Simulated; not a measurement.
# K3Ag: which structure is lowest, part 2 of 3

Which of 2 starting structures gives the lowest energy for K3Ag? Each is relaxed alike.

DFT PBE, scalar-relativistic, plane waves, PAW. Earlier steps stand in the parts before.

### 4 Variant: xc_grid 3, mp_grid.shift [0.5, 0.5, 0.5], chi_scale 0.0

input.yaml reads:

```yaml
crystal:
  lattice:
    - [8.3957760771, 0.0, 0.0]
    - [-4.1978880385, 7.2709553672, 0.0]
    - [0.0, 0.0, 6.2267944001]
  atoms:
    - { symbol: K, position: [0.8203132406, 0.6406264811, 0.25] }
    - { symbol: K, position: [0.1796867594, 0.8203132406, 0.75] }
    - { symbol: K, position: [0.3593735189, 0.1796867594, 0.25] }
    - { symbol: K, position: [0.1796867594, 0.3593735189, 0.75] }
    - { symbol: K, position: [0.8203132406, 0.1796867594, 0.25] }
    - { symbol: K, position: [0.6406264811, 0.8203132406, 0.75] }
    - { symbol: Ag, position: [0.3333333333, 0.6666666667, 0.25] }
    - { symbol: Ag, position: [0.6666666667, 0.3333333333, 0.75] }
basis:
  ecutwfc: 420
  xc_grid: 3
kpoints:
  mp_grid: { grid: [6, 6, 6], shift: [0.5, 0.5, 0.5] }
hamiltonian:
  xc: pbe
scf:
  occupations: { method: gaussian, width: 0.1 }
  initial_density: { chi_scale: 0.0 }
output:
  forces: true
  eigenvalues: true
  stress: true
```

On the command line:

```sh
$ dft run input.yaml --threads 1 --pin off --max-ram 2560MiB --backend cpu --events-out ev --progress --plain --runs-dir out
```

What it wrote (excerpt; [...] marks lines left out):

```text
Warning: crystal.symmetry: narrowed to the stabiliser of the k-point mesh — unitary ops 24 → 8; excluded 16 operations that carry a point of the 6×6×6 mesh (shift [0.5, 0.5, 0.5]) off the mesh (the run samples exactly the mesh kpoints.mp_grid names, as under crystal.symmetry.detect: [...]
Warning: RAYON_NUM_THREADS=1 ignored (pool sized by the plan → 1); use --threads N
[...]
Pseudopotentials: kind: paw
Pseudopotential: K, paw, valence charge 9, recommended cutoff 420 eV (normal), K.paw
Pseudopotential: Ag, paw, valence charge 19, recommended cutoff 420 eV (normal), Ag.paw
[...]
  atom   2  K      0.00126637    -0.00073114     0.00000000
  atom   3  K      0.00127298     0.00082271     0.00000000
  atom   4  K      0.00007600     0.00151379     0.00000000
  atom   5  K     -0.00126637     0.00073114     0.00000000
  atom   6  K     -0.00127298    -0.00082271     0.00000000
  atom   7  Ag    -0.00164754     0.00095121     0.00000000
  atom   8  Ag     0.00164754    -0.00095121     0.00000000
[...]
--- Stress (GPa, compression-positive) ---
        0.029148      -0.003482       0.000000
       -0.003482       0.025128       0.000000
        0.000000       0.000000      -0.026497
  P = ⅓ Tr σ = 0.0093 GPa (0.093 kbar)
--- Band table (eV; the first three rows and the last of 36) ---
[...]
```

It took 38 s on 1 thread of Arm Neoverse V2, shared host; peak memory 0.93 GiB.

```
    run     ending  energy change  pressure (GPa)  gap (eV)  force (eV/Å)  cycles     time
 step 3  converged              0             0.0      0.00          0.00       -  3.8 min
variant  converged  +0.7 meV/atom             0.0      0.00          0.00       9     38 s
```

Changing the numerical grids, k-point mesh and start moves the energy by +0.7 meV/atom.

### 5 Candidate B: anti-BiF3 (D0_3) type (Fm-3m, No. 225)

It takes space group Fm-3m (No. 225, cubic). The conventional cell has a = 9.381 Å, b = 9.381 Å, c = 9.381 Å, α = 90.00°, β = 90.00°, γ = 90.00°. K (site symmetry m-3m) has 8 K at 4.06 Å as nearest neighbours. Around K (site symmetry -43m) lie 4 K at 4.06 Å and 4 Ag at 4.06 Å. Ag (site symmetry m-3m) is surrounded by 8 K at 4.06 Å.

```cif
data_structure
_symmetry_space_group_name_H-M 'Fm-3m'
_symmetry_Int_Tables_number 225
_cell_length_a 9.3806
_cell_length_b 9.3806
_cell_length_c 9.3806
_cell_angle_alpha 90.000
_cell_angle_beta 90.000
_cell_angle_gamma 90.000
_cell_volume 825.45
loop_
_atom_site_label
_atom_site_type_symbol
_atom_site_symmetry_multiplicity
_atom_site_Wyckoff_symbol
_atom_site_fract_x
_atom_site_fract_y
_atom_site_fract_z
_atom_site_occupancy
K1 K 4 b 0.50000 0.00000 0.00000 1
K2 K 8 c 0.25000 0.75000 0.75000 1
Ag1 Ag 4 a 0.00000 0.00000 0.00000 1
```

### 6 A first look at the start (candidate B)

input.yaml reads:

```yaml
crystal:
  lattice:
    - [0.0, 4.6902914361, 4.6902914361]
    - [4.6902914361, 0.0, 4.6902914361]
    - [4.6902914361, 4.6902914361, 0.0]
  atoms:
    - { symbol: K, position: [0.5, 0.5, 0.5] }
    - { symbol: K, position: [0.25, 0.25, 0.25] }
    - { symbol: K, position: [0.75, 0.75, 0.75] }
    - { symbol: Ag, position: [0.0, 0.0, 0.0] }
basis:
  ecutwfc: 420
kpoints:
  mp_grid: { grid: [4, 4, 4] }
hamiltonian:
  xc: pbe
scf:
  occupations: { method: gaussian, width: 0.1 }
  lower_state_search: "off"
output:
  forces: true
  stress: true
  eigenvalues: true
```

On the command line:

```sh
$ dft run input.yaml --threads 1 --pin off --max-ram 2560MiB --backend cpu --events-out ev --progress --plain --runs-dir out
```

What it wrote (excerpt; [...] marks lines left out):

```text
Warning: RAYON_NUM_THREADS=1 ignored (pool sized by the plan → 1); use --threads N
[...]
[... 4 set-up lines as earlier in the session ...]
[...]
Crystal: 4 atoms, lattice volume = 206.362 Å³
[...]
--- Forces (eV/Å), atoms counted from 1 ---
  atom   1  K      0.00000000    -0.00000000     0.00000000
  atom   2  K      0.00000000     0.00000000    -0.00000000
  atom   3  K      0.00000000     0.00000000     0.00000000
  atom   4  Ag    -0.00000000     0.00000000    -0.00000000
[...]
--- Stress (GPa, compression-positive) ---
       -0.479580       0.000000      -0.000000
       -0.000000      -0.479580      -0.000000
        0.000000       0.000000      -0.479580
  P = ⅓ Tr σ = -0.4796 GPa (-4.796 kbar)
--- Band table (eV; the first three rows and the last of 8) ---
[...]
```

It took 2.1 s on 1 thread of Arm Neoverse V2, shared host; peak memory 0.39 GiB.

Read-out: pressure -0.5 GPa, largest force 0.00 eV/Å, gap on this mesh none (metal). The gap decides the next run's mesh: 10×10×10 points.

### 7 Relaxing cell and atoms (candidate B)

input.yaml: that of step 6 with these lines changed.

```diff
@@ -13,3 +13,3 @@
 kpoints:
-  mp_grid: { grid: [4, 4, 4] }
+  mp_grid: { grid: [10, 10, 10] }
 hamiltonian:
@@ -18,3 +18,2 @@
   occupations: { method: gaussian, width: 0.1 }
-  lower_state_search: "off"
 output:
@@ -23 +22,6 @@
   eigenvalues: true
+relax:
+  adjacent_minimum: "off"
+  f_tol: 0.01
+  max_steps: 80
+  cell: { stress_tol: 0.05 }
```

On the command line:

```sh
$ dft run input.yaml --threads 1 --pin off --max-ram 2560MiB --backend cpu --events-out ev --progress --plain --runs-dir out
```

What it wrote:

```text
Warning: RAYON_NUM_THREADS=1 ignored (pool sized by the plan → 1); use --threads N
[... 9 set-up lines as earlier in the session ...]
Crystal: 4 atoms, lattice volume = 206.362 Å³
Basis set: ecut = 420 eV, 4015 PW (Γ), exchange–correlation on 90×90×90 points (8 copies of the dense FFT grid, shifted against one another)
Bands: 28, of which v1, the nominal top of the filled ones, is band 23 counted from 1 (22 counted from 0)
Symmetry: 48 space group operations
Space group: Fm-3m (ITA 225), of the structure as read, at distance tolerance 5.9e-5 Å
k-points: 47 of 1000
[... 8 set-up lines as earlier in the session ...]
SCF iter   1: F=—  HF=-12203.446329 eV  |F-HF|=—  |Δ(HF+E_count)|=         —  Δρ=6.15e-4  dr2=3.29e-3  ethr=1.77e-3  ⟨swp⟩=6.2  Hψ=5515  notcnv=0
preconditioner: auto → Kerker (q_TF=auto, 2.124 Å⁻¹)  [metal: Δε(μ)=0.051 eV  Ē_g=4.704 eV  σ=0.100 eV  W_gap=0.27  n_scr=26 (ndim 8)  ℏωp=9.7 eV  f_vac=0.000  D(μ)=2.10/eV (n_scr^D=14)]
SCF iter   2: F=—  HF=-12203.447528 eV  |F-HF|=—  |Δ(HF+E_count)|=   1.20e-3  Δρ=4.73e-4  dr2=2.21e-3  ethr=7.14e-6  ⟨swp⟩=2.5  Hψ=2265  notcnv=0
SCF iter   3: F=—  HF=-12203.447529 eV  |F-HF|=—  |Δ(HF+E_count)|=   9.54e-7  Δρ=2.21e-4  dr2=5.52e-4  ethr=4.81e-6  ⟨swp⟩=2.0  Hψ=1379  notcnv=0
SCF iter   4: F=—  HF=-12203.447375 eV  |F-HF|=—  |Δ(HF+E_count)|=   1.54e-4  Δρ=9.50e-5  dr2=2.90e-5  ethr=1.20e-6  ⟨swp⟩=2.0  Hψ=1406  notcnv=0
SCF iter   5: F=—  HF=-12203.447269 eV  |F-HF|=—  |Δ(HF+E_count)|=   1.06e-4  Δρ=4.19e-5  dr2=6.56e-6  ethr=6.31e-8  ⟨swp⟩=2.0  Hψ=1979  notcnv=0
SCF iter   6: F=—  HF=-12203.447268 eV  |F-HF|=—  |Δ(HF+E_count)|=   4.80e-7  Δρ=1.36e-5  dr2=1.17e-6  ethr=1.43e-8  ⟨swp⟩=2.0  Hψ=2037  notcnv=0
SCF iter   7: F=—  HF=-12203.447268 eV  |F-HF|=—  |Δ(HF+E_count)|=   6.28e-8  Δρ=4.92e-6  dr2=1.24e-7  ethr=2.55e-9  ⟨swp⟩=2.0  Hψ=1381  notcnv=0
SCF iter   8: F=-12203.447268 eV  HF=-12203.447268 eV  |F-HF|=2.14e-9  |Δ(HF+E_count)|=   2.45e-8  Δρ=1.64e-6  dr2=1.10e-8  ethr=2.17e-10  ⟨swp⟩=8.0  Hψ=4975  notcnv=0
SCF 1 converged in 8 iterations: F = -12203.447268 eV  dr2 = 1.10e-8
relax step   1: F+E_penalty+E_count = -12203.44726824 eV  Δ(F+E_penalty+E_count) = +0.000e0 eV  max|allowed force component| = 8.095e-18 eV/Å  Δτ_max = 0.0000 Å  P = -0.534 GPa  Ω = 206.362 Å³  (8 SCF iters, dr2 threshold 1.00e-7 eV, accepted)
Crystal: 4 atoms, lattice volume = 202.948 Å³
Basis set: ecut = 420 eV, 3839 PW (Γ), exchange–correlation on 90×90×90 points (8 copies of the dense FFT grid, shifted against one another)
[... 2 set-up lines as earlier in the session ...]
iter 1 solved again at ethr=7.86e-6 eV; its pass at ethr=3.10e-3 eV (dr2=3.62e-3 eV) is discarded
SCF iter   1: F=—  HF=-12203.459205 eV  |F-HF|=—  |Δ(HF+E_count)|=         —  Δρ=9.20e-4  dr2=3.64e-3  ethr=7.86e-6  ⟨swp⟩=1.4  Hψ=6541  notcnv=0
preconditioner: auto → Kerker (q_TF=auto, 2.130 Å⁻¹)  [metal: Δε(μ)=0.057 eV  Ē_g=4.638 eV  σ=0.100 eV  W_gap=0.30  n_scr=26 (ndim 8)  ℏωp=9.8 eV  f_vac=0.000  D(μ)=2.07/eV (n_scr^D=14)]
SCF iter   2: F=—  HF=-12203.458381 eV  |F-HF|=—  |Δ(HF+E_count)|=   8.24e-4  Δρ=3.54e-4  dr2=4.78e-4  ethr=7.86e-6  ⟨swp⟩=2.0  Hψ=1599  notcnv=0
SCF iter   3: F=—  HF=-12203.458254 eV  |F-HF|=—  |Δ(HF+E_count)|=   1.26e-4  Δρ=1.69e-4  dr2=1.60e-4  ethr=1.04e-6  ⟨swp⟩=2.0  Hψ=1405  notcnv=0
SCF iter   4: F=—  HF=-12203.458085 eV  |F-HF|=—  |Δ(HF+E_count)|=   1.69e-4  Δρ=4.09e-5  dr2=6.55e-6  ethr=3.47e-7  ⟨swp⟩=2.0  Hψ=1632  notcnv=0
SCF iter   5: F=—  HF=-12203.458084 eV  |F-HF|=—  |Δ(HF+E_count)|=   1.63e-6  Δρ=1.53e-5  dr2=7.94e-7  ethr=1.42e-8  ⟨swp⟩=2.0  Hψ=1642  notcnv=0
SCF iter   6: F=-12203.458084 eV  HF=-12203.458084 eV  |F-HF|=8.12e-9  |Δ(HF+E_count)|=   7.00e-8  Δρ=3.60e-6  dr2=5.16e-8  ethr=8.70e-10  ⟨swp⟩=6.1  Hψ=5284  notcnv=0
SCF 2 converged in 6 iterations: F = -12203.458084 eV  dr2 = 5.16e-8
relax step   2: F+E_penalty+E_count = -12203.45808377 eV  Δ(F+E_penalty+E_count) = -1.082e-2 eV  max|allowed force component| = 3.354e-17 eV/Å  Δτ_max = 0.0000 Å  P = -0.467 GPa  Ω = 202.948 Å³  energy of the carried Pulay correction = +1.428e-4 eV  (6 SCF iters, dr2 threshold 4.00e-7 eV, accepted)
Crystal: 4 atoms, lattice volume = 182.167 Å³
Basis set: ecut = 420 eV, 3527 PW (Γ), exchange–correlation on 90×90×90 points (8 copies of the dense FFT grid, shifted against one another)
iter 1 solved again at ethr=3.14e-4 eV; its pass at ethr=3.10e-3 eV (dr2=1.44e-1 eV) is discarded
SCF iter   1: F=—  HF=-12203.525396 eV  |F-HF|=—  |Δ(HF+E_count)|=         —  Δρ=6.50e-3  dr2=1.53e-1  ethr=3.14e-4  ⟨swp⟩=1.0  Hψ=6688  notcnv=0
preconditioner: auto → Kerker (q_TF=auto, 2.169 Å⁻¹)  [metal: Δε(μ)=0.072 eV  Ē_g=4.509 eV  σ=0.100 eV  W_gap=0.35  n_scr=26 (ndim 8)  ℏωp=10.3 eV  f_vac=0.000  D(μ)=1.98/eV (n_scr^D=14)]
SCF iter   2: F=—  HF=-12203.491274 eV  |F-HF|=—  |Δ(HF+E_count)|=   3.41e-2  Δρ=2.40e-3  dr2=1.64e-2  ethr=3.14e-4  ⟨swp⟩=2.0  Hψ=1600  notcnv=0
SCF iter   3: F=—  HF=-12203.487348 eV  |F-HF|=—  |Δ(HF+E_count)|=   3.93e-3  Δρ=1.18e-3  dr2=5.90e-3  ethr=3.56e-5  ⟨swp⟩=1.7  Hψ=1731  notcnv=0
SCF iter   4: F=—  HF=-12203.485458 eV  |F-HF|=—  |Δ(HF+E_count)|=   1.89e-3  Δρ=2.48e-4  dr2=2.04e-4  ethr=1.28e-5  ⟨swp⟩=2.0  Hψ=1603  notcnv=0  defer=6
SCF iter   5: F=—  HF=-12203.485286 eV  |F-HF|=—  |Δ(HF+E_count)|=   1.72e-4  Δρ=7.88e-5  dr2=2.34e-5  ethr=4.43e-7  ⟨swp⟩=2.9  Hψ=2318  notcnv=0  defer=6
SCF iter   6: F=—  HF=-12203.485283 eV  |F-HF|=—  |Δ(HF+E_count)|=   3.15e-6  Δρ=1.97e-5  dr2=1.14e-6  ethr=5.08e-8  ⟨swp⟩=2.0  Hψ=1574  notcnv=0  defer=6
SCF iter   7: F=-12203.485283 eV  HF=-12203.485284 eV  |F-HF|=4.23e-8  |Δ(HF+E_count)|=   7.21e-7  Δρ=7.81e-6  dr2=1.65e-7  ethr=8.70e-10  ⟨swp⟩=8.7  Hψ=5784  notcnv=0
SCF 3 converged in 7 iterations: F = -12203.485283 eV  dr2 = 1.65e-7
relax step   3: F+E_penalty+E_count = -12203.48528350 eV  Δ(F+E_penalty+E_count) = -2.720e-2 eV  max|allowed force component| = 5.609e-17 eV/Å  Δτ_max = 0.0000 Å  P = +0.117 GPa  Ω = 182.167 Å³  energy of the carried Pulay correction = +1.067e-3 eV  (7 SCF iters, dr2 threshold 4.00e-7 eV, accepted)
Crystal: 4 atoms, lattice volume = 185.977 Å³
Basis set: ecut = 420 eV, 3695 PW (Γ), exchange–correlation on 90×90×90 points (8 copies of the dense FFT grid, shifted against one another)
iter 1 solved again at ethr=1.17e-5 eV; its pass at ethr=3.10e-3 eV (dr2=5.37e-3 eV) is discarded
SCF iter   1: F=—  HF=-12203.487980 eV  |F-HF|=—  |Δ(HF+E_count)|=         —  Δρ=1.24e-3  dr2=5.80e-3  ethr=1.17e-5  ⟨swp⟩=2.0  Hψ=6575  notcnv=0
preconditioner: auto → Kerker (q_TF=auto, 2.162 Å⁻¹)  [metal: Δε(μ)=0.049 eV  Ē_g=4.907 eV  σ=0.100 eV  W_gap=0.27  n_scr=26 (ndim 8)  ℏωp=10.2 eV  f_vac=0.000  D(μ)=1.97/eV (n_scr^D=8)]
SCF iter   2: F=—  HF=-12203.486664 eV  |F-HF|=—  |Δ(HF+E_count)|=   1.32e-3  Δρ=4.71e-4  dr2=7.26e-4  ethr=1.17e-5  ⟨swp⟩=2.0  Hψ=1602  notcnv=0
SCF iter   3: F=—  HF=-12203.486474 eV  |F-HF|=—  |Δ(HF+E_count)|=   1.90e-4  Δρ=2.28e-4  dr2=2.35e-4  ethr=1.58e-6  ⟨swp⟩=2.0  Hψ=1406  notcnv=0
SCF iter   4: F=—  HF=-12203.486408 eV  |F-HF|=—  |Δ(HF+E_count)|=   6.55e-5  Δρ=5.48e-5  dr2=9.16e-6  ethr=5.12e-7  ⟨swp⟩=2.0  Hψ=1640  notcnv=0
SCF iter   5: F=—  HF=-12203.486272 eV  |F-HF|=—  |Δ(HF+E_count)|=   1.36e-4  Δρ=2.15e-5  dr2=1.33e-6  ethr=1.99e-8  ⟨swp⟩=2.0  Hψ=1647  notcnv=0
SCF iter   6: F=—  HF=-12203.486272 eV  |F-HF|=—  |Δ(HF+E_count)|=   1.78e-7  Δρ=5.46e-6  dr2=8.99e-8  ethr=2.90e-9  ⟨swp⟩=2.0  Hψ=1644  notcnv=0
SCF iter   7: F=-12203.486272 eV  HF=-12203.486272 eV  |F-HF|=2.10e-9  |Δ(HF+E_count)|=   2.19e-8  Δρ=1.08e-6  dr2=3.22e-9  ethr=7.41e-11  ⟨swp⟩=5.6  Hψ=4974  notcnv=0
SCF 4 converged in 7 iterations: F = -12203.486272 eV  dr2 = 3.22e-9
relax step   4: F+E_penalty+E_count = -12203.48627231 eV  Δ(F+E_penalty+E_count) = -9.888e-4 eV  max|allowed force component| = 3.238e-17 eV/Å  Δτ_max = 0.0000 Å  P = -0.017 GPa  Ω = 185.977 Å³  energy of the carried Pulay correction = +8.899e-4 eV  (7 SCF iters, dr2 threshold 3.41e-8 eV, accepted)
[... 1 set-up line as earlier in the session ...]
iter 1 solved again at ethr=7.02e-9 eV; its pass at ethr=3.10e-3 eV (dr2=3.23e-6 eV) is discarded
SCF iter   1: F=—  HF=-12203.485260 eV  |F-HF|=—  |Δ(HF+E_count)|=         —  Δρ=1.01e-4  dr2=3.01e-6  ethr=7.02e-9  ⟨swp⟩=4.7  Hψ=10144  notcnv=0
preconditioner: auto → Kerker (q_TF=auto, 2.162 Å⁻¹)  [metal: Δε(μ)=0.042 eV  Ē_g=4.833 eV  σ=0.100 eV  W_gap=0.23  n_scr=26 (ndim 8)  ℏωp=10.2 eV  f_vac=0.000  D(μ)=1.98/eV (n_scr^D=14)]
SCF iter   2: F=—  HF=-12203.485264 eV  |F-HF|=—  |Δ(HF+E_count)|=   3.14e-6  Δρ=4.94e-5  dr2=9.82e-7  ethr=6.55e-9  ⟨swp⟩=2.0  Hψ=2335  notcnv=0
SCF iter   3: F=—  HF=-12203.485265 eV  |F-HF|=—  |Δ(HF+E_count)|=   1.28e-6  Δρ=1.83e-5  dr2=9.99e-8  ethr=2.13e-9  ⟨swp⟩=2.0  Hψ=1626  notcnv=0
SCF iter   4: F=—  HF=-12203.485265 eV  |F-HF|=—  |Δ(HF+E_count)|=   2.18e-7  Δρ=1.11e-6  dr2=2.03e-9  ethr=2.17e-10  ⟨swp⟩=2.0  Hψ=2045  notcnv=0
SCF iter   5: F=—  HF=-12203.485265 eV  |F-HF|=—  |Δ(HF+E_count)|=  7.89e-10  Δρ=1.52e-7  dr2=1.31e-10  ethr=4.40e-12  ⟨swp⟩=2.0  Hψ=2371  notcnv=0
SCF iter   6: F=-12203.485265 eV  HF=-12203.485265 eV  |F-HF|=1.09e-11  |Δ(HF+E_count)|=  1.46e-11  Δρ=6.11e-8  dr2=2.28e-11  ethr=1.00e-12  ⟨swp⟩=5.2  Hψ=4291  notcnv=0
SCF 5 converged in 6 iterations: F = -12203.485265 eV  dr2 = 2.28e-11
relax step   5: F+E_penalty+E_count = -12203.48526508 eV  Δ(F+E_penalty+E_count) = +1.007e-3 eV  max|allowed force component| = 3.932e-17 eV/Å  Δτ_max = 0.0000 Å  P = -0.016 GPa  Ω = 185.977 Å³  stress off target by 1.58e-2 GPa  SCF on the basis re-selected at this cell (its energy is not comparable with the rows above)  (6 SCF iters)
basis re-selected at this cell: Δ(F+E_penalty+E_count) = +1.007e-3 eV, ΔP = +0.001 GPa vs the last step (what re-selecting the basis moved, of the pressure what is left beyond the Pulay correction that the steps carried, after the strain that the cell walked since its last selection, with what the two solves' SCF thresholds leave and, on support functions, any second-order correction that the steps lacked; it is no measure of the basis error at this ecutwfc). This SCF's stress stands 1.58e-2 GPa from its target on what of the cell is left free (relax.cell.stress_tol is 5.00e-2 GPa) and its largest allowed force component is 3.93e-17 eV/Å (relax.f_tol is 1.00e-2 eV/Å): within both
SCF converged after 6 iterations
Free energy (F): -12203.485265 eV
Harris-Foulkes:  -12203.485265 eV  (|F-HF|=1.09e-11)
Internal energy: -12203.475373 eV  (E = F + TS)
E sigma→0 (E₀):  -12203.480319 eV
Entropy (-TS):   -0.009892 eV (-2.473 meV/atom)
Fermi energy:    4.160026 eV
--- Per-component energies (eV) ---
  E_band       = -837.861626
  E_kinetic    = 1286.114756
  E_local      = -5970.736845  (includes V_loc(G=0)·N_el)
  E_nonlocal   = 119.543846
  E_hartree    = 2476.163175
  E_xc         = -586.523966
  E_vxc        = -724.269852  (∫ρ·V_xc dr)
  E_paw        = -6248.855697  (= ΣΔE_a)
  E_vpaw       = -500.840192  (= ΣTr[D̂ρ^β])
  E_aug_tail   = 0.000301  (compensation charges beyond the density's cutoff)
  E_ewald      = -3279.180944
  E_smearing   = -0.009892  (= −TS)
  E_closure    = -0.000000  (closes the sum)
  Σ components = -12203.485265   (vs F -12203.485265, Δ=0.00e0)
--- Forces (eV/Å), atoms counted from 1 ---
  atom   1  K      0.00000000    -0.00000000    -0.00000000
  atom   2  K     -0.00000000    -0.00000000    -0.00000000
  atom   3  K      0.00000000     0.00000000     0.00000000
  atom   4  Ag    -0.00000000     0.00000000     0.00000000
  max |Σ_I F_I| component: 9.25e-18 eV/Å
--- Stress (GPa, compression-positive) ---
       -0.015781       0.000000       0.000000
        0.000000      -0.015781       0.000000
        0.000000       0.000000      -0.015781
  P = ⅓ Tr σ = -0.0158 GPa (-0.158 kbar)
--- Band table (eV; the first three rows and the last of 47) ---
  k-point 0: bands = ["-87.3528", "-50.8365", "-50.8365", "-50.8365", "-28.2019", "-27.7278", "-27.7221", "-11.7061", "-11.7061", "-11.7061", "-11.2448", "-11.2448", "-11.2448", "-11.1913", "-11.1913", "-11.1913", "0.2883", "0.2883", "0.2883", "0.2930", "0.2930", "0.9752", "5.5594", "5.5594", "5.5594", "6.2738", "6.4221", "6.4221"]
  k-point 1: bands = ["-87.3528", "-50.8365", "-50.8365", "-50.8365", "-28.2018", "-27.7277", "-27.7222", "-11.7067", "-11.7067", "-11.7064", "-11.2434", "-11.2434", "-11.2421", "-11.1943", "-11.1923", "-11.1923", "0.2874", "0.2888", "0.2888", "0.2937", "0.2937", "1.0354", "5.1264", "5.5331", "5.5331", "6.4396", "6.4396", "6.5435"]
  k-point 2: bands = ["-87.3528", "-50.8365", "-50.8365", "-50.8365", "-28.2017", "-27.7274", "-27.7227", "-11.7081", "-11.7081", "-11.7069", "-11.2392", "-11.2392", "-11.2351", "-11.2022", "-11.1951", "-11.1951", "0.2846", "0.2897", "0.2897", "0.2960", "0.2960", "1.2118", "4.4855", "5.4696", "5.4696", "6.4223", "6.4788", "6.4788"]
  k-point 46: bands = ["-87.3528", "-50.8365", "-50.8365", "-50.8365", "-28.2011", "-27.7257", "-27.7250", "-11.7190", "-11.7114", "-11.7050", "-11.2547", "-11.2307", "-11.2171", "-11.2078", "-11.1952", "-11.1936", "0.2766", "0.2858", "0.2877", "0.3007", "0.3052", "2.3051", "3.7923", "4.1806", "4.2089", "6.0692", "6.5386", "6.9984"]
--- Relaxed structure (4 steps of the walk, 4 accepted, 1 SCFs on fresh bases) ---
  F+E_penalty+E_count = -12203.48526508 eV   max|allowed force component| = 3.932e-17 eV/Å   (the final SCF, on the basis selected at the relaxed cell)
  cell:  # Å, volume = 185.9774 Å³
    - [-2.866146768503769e-34, 4.53047123083181, 4.530471230831809]
    - [4.53047123083181, -2.0285949905965565e-33, 4.530471230831809]
    - [4.53047123083181, 4.53047123083181, -1.3661966263201298e-33]
  atoms:
    - { symbol: K, position: [0.5, 0.5, 0.4999999999999999] }
    - { symbol: K, position: [0.25, 0.25, 0.24999999999999994] }
    - { symbol: K, position: [0.75, 0.75, 0.7499999999999998] }
    - { symbol: Ag, position: [5.8034902571927845e-34, 2.237828409551835e-34, -3.0227124389920684e-34] }
```

It took 53 s on 1 thread of Arm Neoverse V2, shared host; peak memory 0.53 GiB.

Relaxation path:

```csv
step,E - E(step 1) (eV/cell),largest force component (eV/Å),pressure (GPa),volume (Å³)
1,0.0000,0.0000,-0.53,206.36
2,-0.0108,0.0000,-0.47,202.95
3,-0.0380,0.0000,0.12,182.17
4,-0.0390,0.0000,-0.02,185.98
5,-0.0380,0.0000,-0.02,185.98
```

Step 1 is the start. Step 5 repeats the geometry before it on a plane-wave basis chosen anew for that cell, so its energy need not be comparable with the rows above.

Lengths and angles in the start's conventional setting:

|  | before | after | change |
| --- | --- | --- | --- |
| a (Å) | 9.381 | 9.061 | -3.4 % |
| b (Å) | 9.381 | 9.061 | -3.4 % |
| c (Å) | 9.381 | 9.061 | -3.4 % |
| volume (Å³/atom) | 51.59 | 46.49 | -9.9 % |
| shortest distance (Å) | 4.062 | 3.924 | -3.4 % |
| space group (0.01 Å) | Fm-3m | Fm-3m | same |

Forces and stress were held to the start's 48 operations: a distortion of lower symmetry was not tested.

(Part 2 of 3 ends here.)
